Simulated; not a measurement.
# HfZr3Te8: what a guessed cell relaxes into, part 2 of 2

The task: take a trial cell of HfZr3Te8 to zero force and stress.

DFT PBE, scalar-relativistic, plane waves, PAW. The steps go on from the part before.

**5. Final relaxation**

The end of the coarse run is made exact in the group found at a tolerance of 0.06 Å and reduced to its primitive cell.

input.yaml reads:

```yaml
crystal:
  lattice:
    - [3.9674320876, 0.0, 0.0]
    - [-1.9837160438, 3.4358969757, 0.0]
    - [0.0, 0.0, 28.2825930474]
  atoms:
    - { symbol: Zr, position: [0.0, 0.0, 0.7513474865] }
    - { symbol: Zr, position: [0.0, 0.0, 0.0] }
    - { symbol: Zr, position: [0.0, 0.0, 0.2486525135] }
    - { symbol: Hf, position: [0.0, 0.0, 0.5] }
    - { symbol: Te, position: [0.3333333333, 0.6666666667, 0.8150460711] }
    - { symbol: Te, position: [0.3333333333, 0.6666666667, 0.0637404629] }
    - { symbol: Te, position: [0.3333333333, 0.6666666667, 0.3124334136] }
    - { symbol: Te, position: [0.3333333333, 0.6666666667, 0.5628620362] }
    - { symbol: Te, position: [0.6666666667, 0.3333333333, 0.9362595371] }
    - { symbol: Te, position: [0.6666666667, 0.3333333333, 0.1849539289] }
    - { symbol: Te, position: [0.6666666667, 0.3333333333, 0.4371379638] }
    - { symbol: Te, position: [0.6666666667, 0.3333333333, 0.6875665864] }
basis:
  ecutwfc: 420
kpoints:
  mp_grid: { grid: [12, 12, 2] }
hamiltonian:
  xc: pbe
scf:
  occupations: { method: gaussian, width: 0.1 }
output:
  forces: true
  stress: true
  eigenvalues: true
relax:
  adjacent_minimum: "off"
  f_tol: 0.01
  max_steps: 80
  cell: { stress_tol: 0.05 }
```

Run with:

```
> dft run input.yaml --threads 1 --pin off --max-ram 2560MiB --backend cpu --events-out ev --progress --plain --runs-dir out
```

The log of the run:

```text
Warning: RAYON_NUM_THREADS=1 ignored (pool sized by the plan → 1); use --threads N
Engine: dft, aarch64-unknown-linux-gnu
Pseudopotentials: kind: paw
Pseudopotential: Zr, paw, valence charge 12, recommended cutoff 420 eV (normal), Zr.paw
Pseudopotential: Hf, paw, valence charge 26, recommended cutoff 420 eV (normal), Hf.paw
Pseudopotential: Te, paw, valence charge 16, recommended cutoff 420 eV (normal), Te.paw
Functional definition: PBE
  parameter kappa = 0.804
  parameter beta = 0.06672455060314922
  exchange = pbe_x(kappa = kappa, mu = beta*pi^2/3)
  correlation = pbe_c(beta = beta)
Crystal: 12 atoms, lattice volume = 385.539 Å³
Basis set: ecut = 420 eV, 7607 PW (Γ), exchange–correlation on 54×54×384 points (8 copies of the dense FFT grid, shifted against one another)
Bands: 114, of which v1, the nominal top of the filled ones, is band 95 counted from 1 (94 counted from 0)
Symmetry: 12 space group operations
Space group: P-3m1 (ITA 164), of the structure as read, at distance tolerance 7.3e-5 Å
k-points: 38 of 288
Non-local potential: Zr, projectors of the file, l = 0: 3, l = 1: 2, l = 2: 2, l = 3: 2
Non-local potential: Hf, projectors of the file, l = 0: 3, l = 1: 2, l = 2: 2, l = 3: 3
Non-local potential: Te, projectors of the file, l = 0: 2, l = 1: 2, l = 2: 2, l = 3: 2
PAW form: soft (Blöchl's): semilocal exchange-correlation on the pseudo side does not see the compensation charge
PAW one-centre angular grid: Zr, 590 points (default); XC on 64 Gauss nodes
PAW one-centre angular grid: Hf, 590 points (default); XC on 64 Gauss nodes
PAW one-centre angular grid: Te, 590 points (default); XC on 64 Gauss nodes
Initial density: superposition of atomic densities (neutral atoms: chi_scale 0, normalization atom), corrected by the library's trained network
Initial wavefunctions: pseudopotential atomic-orbital guess
Functional: x = pbe(κ = 0.804, μ = 0.2195149727645171), c = pbe(β = 0.06672455060314922)
SCF iter   1: F=—  HF=-84123.053283 eV  |F-HF|=—  |Δ(HF+E_count)|=         —  Δρ=1.48e-3  dr2=1.41e-2  ethr=1.77e-3  ⟨swp⟩=6.3  Hψ=15535  notcnv=0
preconditioner: auto → LDOS  [metal: Δε(μ)=0.011 eV  Ē_g=8.259 eV  σ=0.100 eV  W_gap=0.06  n_scr=110 (ndim 8)  ℏωp=16.7 eV  f_vac=0.056  D(μ)=3.66/eV (n_scr^D=10)  β→1.0]
SCF iter   2: F=—  HF=-84123.058106 eV  |F-HF|=—  |Δ(HF+E_count)|=   4.82e-3  Δρ=7.50e-4  dr2=1.18e-2  ethr=7.43e-6  ⟨swp⟩=2.5  Hψ=8636  notcnv=0  defer=5
SCF iter   3: F=—  HF=-84123.056597 eV  |F-HF|=—  |Δ(HF+E_count)|=   1.51e-3  Δρ=3.59e-4  dr2=2.21e-3  ethr=6.21e-6  ⟨swp⟩=3.0  Hψ=7618  notcnv=0  defer=5
SCF iter   4: F=—  HF=-84123.056323 eV  |F-HF|=—  |Δ(HF+E_count)|=   2.74e-4  Δρ=8.24e-5  dr2=1.17e-4  ethr=1.17e-6  ⟨swp⟩=2.0  Hψ=4829  notcnv=0  defer=5
SCF iter   5: F=—  HF=-84123.056306 eV  |F-HF|=—  |Δ(HF+E_count)|=   1.75e-5  Δρ=2.23e-5  dr2=8.93e-6  ethr=6.15e-8  ⟨swp⟩=2.0  Hψ=4807  notcnv=0  defer=5
SCF iter   6: F=—  HF=-84123.056504 eV  |F-HF|=—  |Δ(HF+E_count)|=   1.98e-4  Δρ=6.50e-6  dr2=3.89e-7  ethr=4.70e-9  ⟨swp⟩=2.0  Hψ=5127  notcnv=0  defer=5
SCF iter   7: F=-84123.056504 eV  HF=-84123.056504 eV  |F-HF|=8.29e-10  |Δ(HF+E_count)|=   7.04e-8  Δρ=1.91e-6  dr2=1.68e-8  ethr=5.26e-11  ⟨swp⟩=10.3  Hψ=19377  notcnv=0
SCF 1 converged in 7 iterations: F = -84123.056504 eV  dr2 = 1.68e-8
relax step   1: F+E_penalty+E_count = -84123.05650358 eV  Δ(F+E_penalty+E_count) = +0.000e0 eV  max|allowed force component| = 1.341e-2 eV/Å  Δτ_max = 0.0000 Å  P = +0.073 GPa  Ω = 385.539 Å³  (7 SCF iters, dr2 threshold 1.00e-7 eV, accepted)
[... 15 lines left out ...]
relax step   2: F+E_penalty+E_count = -84123.05631941 eV  Δ(F+E_penalty+E_count) = +1.842e-4 eV  max|allowed force component| = 2.871e-2 eV/Å  Δτ_max = 0.0117 Å  P = -0.023 GPa  Ω = 387.772 Å³  energy of the carried Pulay correction = -3.225e-4 eV  (8 SCF iters, dr2 threshold 1.56e-8 eV, accepted)
[... 10 lines left out ...]
relax step   3: F+E_penalty+E_count = -84123.05664775 eV  Δ(F+E_penalty+E_count) = -3.283e-4 eV  max|allowed force component| = 1.646e-3 eV/Å  Δτ_max = 0.0042 Å  P = +0.002 GPa  Ω = 387.242 Å³  energy of the carried Pulay correction = -2.461e-4 eV  (6 SCF iters, dr2 threshold 5.15e-8 eV, accepted)
[... 10 lines left out ...]
relax step   4: F+E_penalty+E_count = -84123.05689217 eV  Δ(F+E_penalty+E_count) = -2.444e-4 eV  max|allowed force component| = 1.641e-3 eV/Å  Δτ_max = 0.0000 Å  P = +0.002 GPa  Ω = 387.242 Å³  stress off target by 1.93e-2 GPa  SCF on the basis re-selected at this cell (its energy is not comparable with the rows above)  (6 SCF iters)
basis re-selected at this cell: Δ(F+E_penalty+E_count) = -2.444e-4 eV, ΔP = +0.000 GPa vs the last step (what re-selecting the basis moved, of the pressure what is left beyond the Pulay correction that the steps carried, after the strain that the cell walked since its last selection, with what the two solves' SCF thresholds leave and, on support functions, any second-order correction that the steps lacked; it is no measure of the basis error at this ecutwfc). This SCF's stress stands 1.93e-2 GPa from its target on what of the cell is left free (relax.cell.stress_tol is 5.00e-2 GPa) and its largest allowed force component is 1.64e-3 eV/Å (relax.f_tol is 1.00e-2 eV/Å): within both
SCF converged after 6 iterations
Free energy (F): -84123.056892 eV
Harris-Foulkes:  -84123.056892 eV  (|F-HF|=1.46e-11)
Internal energy: -84123.038819 eV  (E = F + TS)
E sigma→0 (E₀):  -84123.047855 eV
Entropy (-TS):   -0.018073 eV (-1.506 meV/atom)
Fermi energy:    9.233648 eV
--- Per-component energies (eV) ---
  E_band       = -2728.574064
  E_kinetic    = 2857.511512
  E_local      = -25841.259970  (includes V_loc(G=0)·N_el)
  E_nonlocal   = -3486.959716
  E_hartree    = 13634.655761
  E_xc         = -1777.425314
  E_vxc        = -1669.512741  (∫ρ·V_xc dr)
  E_paw        = -53088.597120  (= ΣΔE_a)
  E_vpaw       = -1857.663420  (= ΣTr[D̂ρ^β])
  E_aug_tail   = -0.001427  (compensation charges beyond the density's cutoff)
  E_ewald      = -16420.962546
  E_smearing   = -0.018073  (= −TS)
  E_closure    = 0.000000  (closes the sum)
  Σ components = -84123.056892   (vs F -84123.056892, Δ=0.00e0)
--- Forces (eV/Å), atoms counted from 1 ---
  atom   1  Zr     0.00000000    -0.00000000     0.00011093
  atom   2  Zr    -0.00000000    -0.00000000     0.00000000
  atom   3  Zr     0.00000000     0.00000000    -0.00011093
  atom   4  Hf    -0.00000000    -0.00000000     0.00000000
  atom   5  Te    -0.00000000    -0.00000000    -0.00036318
  atom   6  Te     0.00000000    -0.00000000     0.00001498
  atom   7  Te     0.00000000    -0.00000000    -0.00047371
  atom   8  Te     0.00000000    -0.00000000     0.00164068
  atom   9  Te     0.00000000     0.00000000    -0.00001498
  atom  10  Te     0.00000000     0.00000000     0.00036318
  atom  11  Te     0.00000000     0.00000000    -0.00164068
  atom  12  Te     0.00000000     0.00000000     0.00047371
  max |Σ_I F_I| component: 3.47e-18 eV/Å
--- Stress (GPa, compression-positive) ---
       -0.006739       0.000000      -0.000000
        0.000000      -0.006739      -0.000000
       -0.000000      -0.000000       0.019332
  P = ⅓ Tr σ = 0.0020 GPa (0.020 kbar)
--- Band table (eV; the first three rows and the last of 38) ---
  k-point 0: bands = ["-53.7080", "-40.3971", "-40.3971", "-40.3942", "-27.1334", "-27.1334", "-27.1301", "-27.1301", "-27.1143", "-27.1143", "-27.1136", "-27.1136", "-27.1055", "-27.1049", "-27.0698", "-27.0698", "-27.0698", "-27.0698", "-27.0672", "-27.0672", "-27.0657", "-27.0657", "-27.0590", "-27.0590", "-27.0590", "-27.0590", "-27.0518", "-27.0518", "-27.0518", "-27.0518", "-27.0490", "-27.0490", "-27.0483", "-27.0483", "-27.0421", "-27.0421", "-27.0400", "-27.0400", "-27.0400", "-27.0400", "-27.0392", "-27.0386", "-27.0294", "-27.0294", "-22.3123", "-22.3100", "-22.3100", "-18.4030", "-18.4030", "-18.4009", "-18.3692", "-18.3692", "-18.3692", "-18.3692", "-18.3662", "-18.3662", "-3.7036", "-3.6811", "-3.6797", "-3.6669", "-3.6669", "-3.6613", "-3.6613", "-2.7202", "-2.4567", "-2.3897", "-2.2715", "-1.8048", "-1.6312", "-1.5712", "-1.4323", "4.4909", "4.8815", "5.0439", "5.6316", "6.9978", "7.1938", "7.1938", "7.2765", "7.2765", "7.2898", "7.2898", "7.3049", "7.3049", "7.9789", "7.9951", "9.0353", "9.5307", "9.5307", "9.6111", "9.6111", "9.6523", "9.6523", "9.7173", "9.7173", "9.8989", "9.9582", "9.9582", "9.9618", "9.9618", "9.9666", "9.9666", "10.1652", "10.1652", "10.3179", "10.3740", "10.5127", "12.8712", "12.8712", "12.9941", "12.9941", "13.0884", "13.0884", "13.3549"]
[... 3 lines left out ...]
--- Relaxed structure (3 steps of the walk, 3 accepted, 1 SCFs on fresh bases) ---
  F+E_penalty+E_count = -84123.05689217 eV   max|allowed force component| = 1.641e-3 eV/Å   (the final SCF, on the basis selected at the relaxed cell)
  cell:  # Å, volume = 387.2425 Å³
    - [3.9717153607022575, 0.0, 0.0]
    - [-1.9858576803511288, 3.43960639896903, -1.8183926252943383e-33]
    - [0.0, -1.4968102648503064e-32, 28.34628345109134]
  atoms:
    - { symbol: Zr, position: [-9.293317522771111e-35, -2.3238719372647778e-34, 0.7512668961030398] }
    - { symbol: Zr, position: [2.44701177091155e-35, 1.0509973585619663e-35, -4.791826242153805e-21] }
    - { symbol: Zr, position: [7.060023381050748e-35, 2.160383459266266e-34, 0.2487331038969604] }
    - { symbol: Hf, position: [1.9837339378232093e-37, 1.0509973585620225e-35, 0.5] }
    - { symbol: Te, position: [0.33333333333333326, 0.6666666666666665, 0.814803101698524] }
    - { symbol: Te, position: [0.33333333333333326, 0.6666666666666665, 0.0635594183558175] }
    - { symbol: Te, position: [0.33333333333333326, 0.6666666666666665, 0.3123326490636408] }
    - { symbol: Te, position: [0.33333333333333326, 0.6666666666666665, 0.5625945005243722] }
    - { symbol: Te, position: [0.6666666666666665, 0.33333333333333326, 0.9364405816441824] }
    - { symbol: Te, position: [0.6666666666666665, 0.33333333333333326, 0.18519689830147607] }
    - { symbol: Te, position: [0.6666666666666665, 0.33333333333333326, 0.4374054994756278] }
    - { symbol: Te, position: [0.6666666666666665, 0.33333333333333326, 0.6876673509363592] }
```

Run time: 6.9 min. Hardware: 1 thread of Arm Neoverse V2, shared host; peak memory 1.4 GiB.

Relaxation path:

| step | E - E(step 1) (eV/cell) | largest force component (eV/Å) | pressure (GPa) | volume (Å³) |
| --- | --- | --- | --- | --- |
| 1 | 0.0000 | 0.0134 | 0.07 | 385.54 |
| 2 | 0.0002 | 0.0287 | -0.02 | 387.77 |
| 3 | -0.0001 | 0.0016 | 0.00 | 387.24 |
| 4 | -0.0004 | 0.0016 | 0.00 | 387.24 |

Step 1 is the start. Step 4 repeats the geometry before it on a plane-wave basis chosen anew for that cell, so its energy need not be comparable with the rows above.

|  | before | after | change |
| --- | --- | --- | --- |
| a (Å) | 3.967 | 3.972 | +0.1 % |
| b (Å) | 3.967 | 3.972 | +0.1 % |
| c (Å) | 28.283 | 28.346 | +0.2 % |
| volume (Å³/atom) | 32.13 | 32.27 | +0.4 % |
| shortest distance (Å) | 2.900 | 2.899 | 0.0 % |
| space group (0.01 Å) | P-3m1 | P-3m1 | same |

The run keeps the 12 symmetry operations of the start, so it could not have lowered the symmetry.

**6. What came out**

The summary covers parts 1 to 2. Changes of volume or cell count from the first structure of part 1.

```
                              quantity                                                                        value
symmetry at the end (tolerance 0.05 Å)                                                  space group P-3m1 (No. 164)
                     conventional cell  a = 3.972 Å, b = 3.972 Å, c = 28.346 Å, α = 90.00°, β = 90.00°, γ = 120.00°
                                volume                                                                32.27 Å³/atom
              energy over the elements                                                                -0.88 eV/atom
                       gap on the mesh                                                                 none (metal)
```

What this shows: The space group P-3m1 (No. 164) is kept, and the volume per atom grows by 11.6 % from the first guess. A negative formation energy is needed for stability but isn't enough; other structures and compounds were not set against it here. No finished test with a distortion of lower symmetry is shown, so the end may be a saddle point. Spin-orbit coupling is left out for Hf, Te. Layers here are held mostly by dispersion, which this level lacks, so their spacing and the stiffness across them are unreliable there. Other magnetic orders were not searched.
